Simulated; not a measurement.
# Mn3As: the cost of one run

Computed with an electronic-structure code (DFT PBE, scalar-relativistic, plane waves, PAW, unless a step's input says otherwise).

## 1. The starting structure

Symmetry: Cmcm, No. 63, orthorhombic system. The conventional cell has a = 3.658 Å, b = 17.022 Å, c = 3.877 Å, α = 90.00°, β = 90.00°, γ = 90.00°. Mn (site symmetry m2m) is surrounded by 2 As at 2.60 Å and 10 Mn at 2.67 to 2.86 Å. Mn (site symmetry m2m) has 2 As at 2.58 Å and 8 Mn at 2.67 to 2.69 Å as nearest neighbours. Mn (site symmetry m2m) has 5 As at 2.54 to 2.71 Å and 2 Mn at 2.86 Å as nearest neighbours. As (site symmetry m2m) is surrounded by 9 Mn at 2.54 to 2.71 Å.

As a file:

```cif
data_structure
_symmetry_space_group_name_H-M 'Cmcm'
_symmetry_Int_Tables_number 63
_cell_length_a 3.6581
_cell_length_b 17.0218
_cell_length_c 3.8766
_cell_angle_alpha 90.000
_cell_angle_beta 90.000
_cell_angle_gamma 90.000
_cell_volume 241.39
loop_
_atom_site_label
_atom_site_type_symbol
_atom_site_symmetry_multiplicity
_atom_site_Wyckoff_symbol
_atom_site_fract_x
_atom_site_fract_y
_atom_site_fract_z
_atom_site_occupancy
Mn1 Mn 4 c 0.00000 0.44018 0.75000 1
Mn2 Mn 4 c 0.00000 0.05462 0.75000 1
Mn3 Mn 4 c 0.50000 0.31064 0.75000 1
As1 As 4 c 0.50000 0.16159 0.75000 1
```

The structure comes from the Materials Project (structure only).

## 2. The base run

The input, input.yaml:

```yaml
crystal:
  lattice:
    - [3.6581299962, 0.0, 0.0]
    - [0.0, 0.0, -3.87657417]
    - [-1.8290649981, 8.5108900897, 0.0]
  atoms:
    - { symbol: Mn, position: [0.44017696, 0.25, 0.88035392], spin: -4.0 }
    - { symbol: Mn, position: [0.55982304, 0.75, 0.11964608], spin: -4.0 }
    - { symbol: Mn, position: [0.05461843, 0.25, 0.10923685], spin: 4.0 }
    - { symbol: Mn, position: [0.94538157, 0.75, 0.89076314], spin: 4.0 }
    - { symbol: Mn, position: [0.81064454, 0.25, 0.62128909], spin: 4.0 }
    - { symbol: Mn, position: [0.18935545, 0.75, 0.37871091], spin: 4.0 }
    - { symbol: As, position: [0.66158614, 0.25, 0.32317228] }
    - { symbol: As, position: [0.33841386, 0.75, 0.67682772] }
magnetization:
  spin_polarized: true
basis:
  ecutwfc: 420
  fft_grid_basis: typed
kpoints:
  mp_grid: { grid: [10, 10, 10] }
hamiltonian:
  xc: pbe
  pseudopotentials: { kind: paw }
scf:
  occupations: { method: gaussian, width: 0.05 }
output:
  forces: true
  stress: true
  eigenvalues: true
  bader: true
  write_density: true
  volumetric_format: npy
  populations: true
  elf: true
```

Run with:

```
> dft run input.yaml --threads 2 --pin off --max-ram 4096MiB --backend cpu --events-out ev --progress --plain --runs-dir out
```

Q: Estimate wall time and peak memory on 2 threads of Arm Neoverse N1, shared host.

About 21 min, with a peak of 2.9 GiB.
